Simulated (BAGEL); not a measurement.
# doublet CH6FNSi+ at 4 levels

Aim: a comparison of 4 runs (ROHF/6-31G*, UHF/6-31G*, ROHF/cc-pVDZ, UHF/cc-pVDZ) of doublet CH6FNSi+. 

Program for the calculation: BAGEL 1.2.2.

## 1. The system as given

CH6FNSi+: 10 atoms, total charge +1, spin state doublet. As SMILES of the parent species, `CN[SiH2]F`. The shape is that of a PBE0-D4/def2-TZVP optimisation. This is one conformer, not always the lowest. That shape belongs to the parent species and isn't relaxed for this state.

Bond lengths: C1–N2 1.449 Å, N2–Si3 1.693 Å, Si3–F4 1.606 Å, C1–H5 1.096 Å, C1–H6 1.094 Å, C1–H7 1.092 Å, N2–H8 1.007 Å, Si3–H9 1.480 Å, Si3–H10 1.481 Å. Some angles: C1–N2–Si3 125.5°, N2–Si3–F4 114.8°, C1–N2–H8 113.9°, Si3–N2–H8 118.7°, N2–C1–H5 112.9°, N2–C1–H6 111.2°, N2–C1–H7 109.4°, N2–Si3–H9 108.0°, N2–Si3–H10 108.5°, F4–Si3–H9 106.1°.

## 2. The energy at ROHF/6-31G(d) (density fitting with qzvpp-jkfit, spherical functions) (run 1)

Input file hf.json:

```json
{ "bagel" : [

{
  "title" : "molecule",
  "basis" : "6-31gs.json",
  "df_basis" : "qzvpp-jkfit",
  "angstrom" : true,
  "geometry" : [
    { "atom" : "C", "xyz" : [   -0.849800,    0.857200,   -0.709100 ] },
    { "atom" : "N", "xyz" : [   -0.509200,   -0.078400,    0.343000 ] },
    { "atom" : "Si", "xyz" : [    1.025800,   -0.740400,    0.610900 ] },
    { "atom" : "F", "xyz" : [    1.444900,   -1.904300,   -0.413400 ] },
    { "atom" : "H", "xyz" : [   -1.310500,    0.373600,   -1.577700 ] },
    { "atom" : "H", "xyz" : [   -1.532000,    1.630300,   -0.344200 ] },
    { "atom" : "H", "xyz" : [    0.055800,    1.360600,   -1.055300 ] },
    { "atom" : "H", "xyz" : [   -1.307300,   -0.518400,    0.772500 ] },
    { "atom" : "H", "xyz" : [    1.028500,   -1.356200,    1.956800 ] },
    { "atom" : "H", "xyz" : [    2.036700,    0.324700,    0.419600 ] }
  ]
},
{
  "title" : "rohf",
  "charge" : 1,
  "nopen" : 1
},
{
  "title" : "print",
  "file" : "orbitals.molden",
  "orbitals" : true
}

]}
```

The basis set 6-31G* is read from a file made from the Basis Set Exchange's data (not shown).

Command:

```sh
BAGEL_NUM_THREADS=1 BAGEL hf.json > hf.out
```

What it wrote:

```text
* using 1 threads per process

  ===============================================================
  ===============================================================

  *** Geometry ***

  { "atom" : "C", "xyz" : [     -1.605889,      1.619873,     -1.340005 ] },
  { "atom" : "N", "xyz" : [     -0.962249,     -0.148155,      0.648176 ] },
  { "atom" : "Si", "xyz" : [      1.938481,     -1.399153,      1.154434 ] },
  { "atom" : "F", "xyz" : [      2.730465,     -3.598605,     -0.781213 ] },
  { "atom" : "H", "xyz" : [     -2.476486,      0.706002,     -2.981421 ] },
  { "atom" : "H", "xyz" : [     -2.895060,      3.080821,     -0.650444 ] },
  { "atom" : "H", "xyz" : [      0.105447,      2.571161,     -1.994228 ] },
  { "atom" : "H", "xyz" : [     -2.470439,     -0.979634,      1.459813 ] },
  { "atom" : "H", "xyz" : [      1.943583,     -2.562847,      3.697816 ] },
  { "atom" : "H", "xyz" : [      3.848805,      0.613594,      0.792929 ] },

  Number of auxiliary basis functions:      465

  Since a DF basis is specified, we compute 2- and 3-index integrals:
    o Being stored without compression. Storage requirement is 0.019 GB

  Number of basis functions:       72
  Number of electrons      :       42

    * METHOD: MOLECULE                             0.13

  *** Open-shell HF ***

  === Nuclear Repulsion ===
   179.0223737762

      * DIIS with orbital gradients will be used.

  === ROHF iteration (6-31gs.json) ===
      0       -483.71521591          0.03930318           0.06
      1       -483.85676373          0.02340442           0.05
      2       -483.89900177          0.01404697           0.06
      3       -483.92068694          0.00256952           0.05
      4       -483.92396294          0.00099336           0.05
      5       -483.92474294          0.00035707           0.05
      6       -483.92492388          0.00009231           0.06
      7       -483.92495034          0.00004754           0.06
      8       -483.92495548          0.00002465           0.06
      9       -483.92495615          0.00001113           0.06
     10       -483.92495694          0.00000556           0.05
     11       -483.92495686          0.00000214           0.06
     12       -483.92495686          0.00000093           0.06
     13       -483.92495686          0.00000050           0.06
     14       -483.92495690          0.00000028           0.06
     15       -483.92495691          0.00000014           0.06
     16       -483.92495692          0.00000006           0.06
     17       -483.92495692          0.00000003           0.06
     18       -483.92495692          0.00000001           0.06
     19       -483.92495692          0.00000001           0.06
    * SCF iteration converged.

    * S^2 (ROHF) is 0.7500

    * Permanent dipole moment:
           (    1.963223,    -1.397744,    -0.385592) a.u.

    * METHOD: ROHF                                 1.21

    * METHOD: PRINT                                0.01

  ===============================================================
```

Run time: 1.6 s. Hardware: 1 thread of AMD EPYC 9R45 (Zen 5), shared host; peak memory 0.099 GiB.

## 3. A single-point energy at UHF/6-31G(d) (density fitting with qzvpp-jkfit, spherical functions) (run 2)

Input file hf.json:

```json
{ "bagel": [

{
  "title": "molecule",
  "basis": "6-31gs.json",
  "df_basis": "qzvpp-jkfit",
  "angstrom": "true",
  "geometry": [
    { "atom": "C", "xyz": [   -0.849800,    0.857200,   -0.709100 ] },
    { "atom": "N", "xyz": [   -0.509200,   -0.078400,    0.343000 ] },
    { "atom": "Si", "xyz": [    1.025800,   -0.740400,    0.610900 ] },
    { "atom": "F", "xyz": [    1.444900,   -1.904300,   -0.413400 ] },
    { "atom": "H", "xyz": [   -1.310500,    0.373600,   -1.577700 ] },
    { "atom": "H", "xyz": [   -1.532000,    1.630300,   -0.344200 ] },
    { "atom": "H", "xyz": [    0.055800,    1.360600,   -1.055300 ] },
    { "atom": "H", "xyz": [   -1.307300,   -0.518400,    0.772500 ] },
    { "atom": "H", "xyz": [    1.028500,   -1.356200,    1.956800 ] },
    { "atom": "H", "xyz": [    2.036700,    0.324700,    0.419600 ] }
  ]
},
{ "title": "uhf", "charge": 1, "nopen": 1 },
{ "title": "print", "file": "orbitals.molden", "orbitals": "true" }

]}
```

The basis set 6-31G* is read from a file made from the Basis Set Exchange's data (not shown).

Command:

```sh
BAGEL_NUM_THREADS=1 BAGEL hf.json > hf.out
```

What it wrote:

```text
* using 1 threads per process

  ===============================================================
  ===============================================================

  *** Geometry ***

  { "atom" : "C", "xyz" : [     -1.605889,      1.619873,     -1.340005 ] },
  { "atom" : "N", "xyz" : [     -0.962249,     -0.148155,      0.648176 ] },
  { "atom" : "Si", "xyz" : [      1.938481,     -1.399153,      1.154434 ] },
  { "atom" : "F", "xyz" : [      2.730465,     -3.598605,     -0.781213 ] },
  { "atom" : "H", "xyz" : [     -2.476486,      0.706002,     -2.981421 ] },
  { "atom" : "H", "xyz" : [     -2.895060,      3.080821,     -0.650444 ] },
  { "atom" : "H", "xyz" : [      0.105447,      2.571161,     -1.994228 ] },
  { "atom" : "H", "xyz" : [     -2.470439,     -0.979634,      1.459813 ] },
  { "atom" : "H", "xyz" : [      1.943583,     -2.562847,      3.697816 ] },
  { "atom" : "H", "xyz" : [      3.848805,      0.613594,      0.792929 ] },

  Number of auxiliary basis functions:      465

  Since a DF basis is specified, we compute 2- and 3-index integrals:
    o Being stored without compression. Storage requirement is 0.019 GB

  Number of basis functions:       72
  Number of electrons      :       42

    * METHOD: MOLECULE                             0.14

  *** Open-shell HF ***

  === Nuclear Repulsion ===
   179.0223737762

      * DIIS with orbital gradients will be used.

  === UHF iteration (6-31gs.json) ===
      0       -483.71521591          0.03930318           0.06
      1       -483.86243418          0.02329990           0.05
      2       -483.90468413          0.01399840           0.05
      3       -483.92586281          0.00244331           0.05
      4       -483.92932830          0.00097175           0.05
      5       -483.92993139          0.00036337           0.06
      6       -483.93000026          0.00008955           0.06
      7       -483.93000819          0.00003738           0.06
      8       -483.93001035          0.00002141           0.06
      9       -483.93001115          0.00000839           0.05
     10       -483.93001123          0.00000374           0.05
     11       -483.93001124          0.00000187           0.05
     12       -483.93001124          0.00000089           0.05
     13       -483.93001125          0.00000051           0.05
     14       -483.93001125          0.00000028           0.05
     15       -483.93001125          0.00000013           0.06
     16       -483.93001125          0.00000006           0.05
     17       -483.93001125          0.00000003           0.05
     18       -483.93001125          0.00000002           0.05
     19       -483.93001125          0.00000001           0.05
    * SCF iteration converged.

    * S^2 (UHF) is 0.7611

    * Permanent dipole moment:
           (    1.964440,    -1.401151,    -0.379261) a.u.

    * METHOD: UHF                                  1.19

    * METHOD: PRINT                                0.01

  ===============================================================
```

Run time: 1.5 s. Hardware: 1 thread of AMD EPYC 9R45 (Zen 5), shared host; peak memory 0.099 GiB.

Run 3 isn't shown in full; the table further down has it.

## 4. The energy at UHF/cc-pVDZ (density fitting with qzvpp-jkfit) (run 4)

Input file calc.json:

```json
{ "bagel" : [

{
  "title" : "molecule",
  "basis" : "cc-pvdz.json",
  "df_basis" : "qzvpp-jkfit",
  "angstrom" : true,
  "geometry" : [
    { "atom" : "C", "xyz" : [      -0.849800,       0.857200,      -0.709100 ] },
    { "atom" : "N", "xyz" : [      -0.509200,      -0.078400,       0.343000 ] },
    { "atom" : "Si", "xyz" : [       1.025800,      -0.740400,       0.610900 ] },
    { "atom" : "F", "xyz" : [       1.444900,      -1.904300,      -0.413400 ] },
    { "atom" : "H", "xyz" : [      -1.310500,       0.373600,      -1.577700 ] },
    { "atom" : "H", "xyz" : [      -1.532000,       1.630300,      -0.344200 ] },
    { "atom" : "H", "xyz" : [       0.055800,       1.360600,      -1.055300 ] },
    { "atom" : "H", "xyz" : [      -1.307300,      -0.518400,       0.772500 ] },
    { "atom" : "H", "xyz" : [       1.028500,      -1.356200,       1.956800 ] },
    { "atom" : "H", "xyz" : [       2.036700,       0.324700,       0.419600 ] }
  ]
},

{ "title" : "uhf", "charge" : 1, "nopen" : 1 },

{ "title" : "print", "file" : "orbitals.molden", "orbitals" : true }

]}
```

The basis set cc-pVDZ is read from a file made from the Basis Set Exchange's data (not shown).

Command:

```sh
BAGEL_NUM_THREADS=1 BAGEL calc.json > calc.out
```

What it wrote:

```text
* using 1 threads per process

  ===============================================================
  ===============================================================

  *** Geometry ***

  { "atom" : "C", "xyz" : [     -1.605889,      1.619873,     -1.340005 ] },
  { "atom" : "N", "xyz" : [     -0.962249,     -0.148155,      0.648176 ] },
  { "atom" : "Si", "xyz" : [      1.938481,     -1.399153,      1.154434 ] },
  { "atom" : "F", "xyz" : [      2.730465,     -3.598605,     -0.781213 ] },
  { "atom" : "H", "xyz" : [     -2.476486,      0.706002,     -2.981421 ] },
  { "atom" : "H", "xyz" : [     -2.895060,      3.080821,     -0.650444 ] },
  { "atom" : "H", "xyz" : [      0.105447,      2.571161,     -1.994228 ] },
  { "atom" : "H", "xyz" : [     -2.470439,     -0.979634,      1.459813 ] },
  { "atom" : "H", "xyz" : [      1.943583,     -2.562847,      3.697816 ] },
  { "atom" : "H", "xyz" : [      3.848805,      0.613594,      0.792929 ] },

  Number of auxiliary basis functions:      465

  Since a DF basis is specified, we compute 2- and 3-index integrals:
    o Being stored without compression. Storage requirement is 0.030 GB

  Number of basis functions:       90
  Number of electrons      :       42

    * METHOD: MOLECULE                             0.15

  *** Open-shell HF ***

  === Nuclear Repulsion ===
   179.0223737762

      * DIIS with orbital gradients will be used.

  === UHF iteration (cc-pvdz.json) ===
      0       -483.72328714          0.02521702           0.08
      1       -483.87826517          0.01608449           0.07
      2       -483.92327152          0.00892147           0.08
      3       -483.94596585          0.00244507           0.08
      4       -483.95039585          0.00093555           0.07
      5       -483.95113225          0.00036637           0.07
      6       -483.95121042          0.00006783           0.07
      7       -483.95121822          0.00002362           0.07
      8       -483.95122012          0.00001466           0.07
      9       -483.95122109          0.00000826           0.07
     10       -483.95122131          0.00000456           0.07
     11       -483.95122133          0.00000212           0.07
     12       -483.95122134          0.00000106           0.08
     13       -483.95122134          0.00000057           0.08
     14       -483.95122135          0.00000026           0.07
     15       -483.95122135          0.00000012           0.07
     16       -483.95122135          0.00000005           0.07
     17       -483.95122135          0.00000003           0.07
     18       -483.95122135          0.00000001           0.07
     19       -483.95122135          0.00000001           0.08
    * SCF iteration converged.

    * S^2 (UHF) is 0.7612

    * Permanent dipole moment:
           (    1.928633,    -1.438877,    -0.401988) a.u.

    * METHOD: UHF                                  1.59

    * METHOD: PRINT                                0.01

  ===============================================================
```

Wall time 1.9 s (1 thread of AMD EPYC 9R45 (Zen 5), shared host); peak memory 0.12 GiB.

## 5. The series

| run | level | energy (Eh) | ⟨S²⟩ | wall time |
| --- | --- | --- | --- | --- |
| 1 | ROHF/6-31G* (density fitting with qzvpp-jkfit, spherical functions) | -483.924957 | 0.750 | 1.6 s |
| 2 | UHF/6-31G* (density fitting with qzvpp-jkfit, spherical functions) | -483.930011 | 0.761 | 1.5 s |
| 3 | ROHF/cc-pVDZ (density fitting with qzvpp-jkfit) | -483.946141 | 0.750 | 2 s |
| 4 | UHF/cc-pVDZ (density fitting with qzvpp-jkfit) | -483.951221 | 0.761 | 1.9 s |

## 6. Results

```
           quantity          value
run 4: total energy  -483.95122 Eh
        run 4: ⟨S²⟩          0.761
```

Over the runs the total energy spans 0.715 eV. All runs together took 7 s, the longest 2 s.
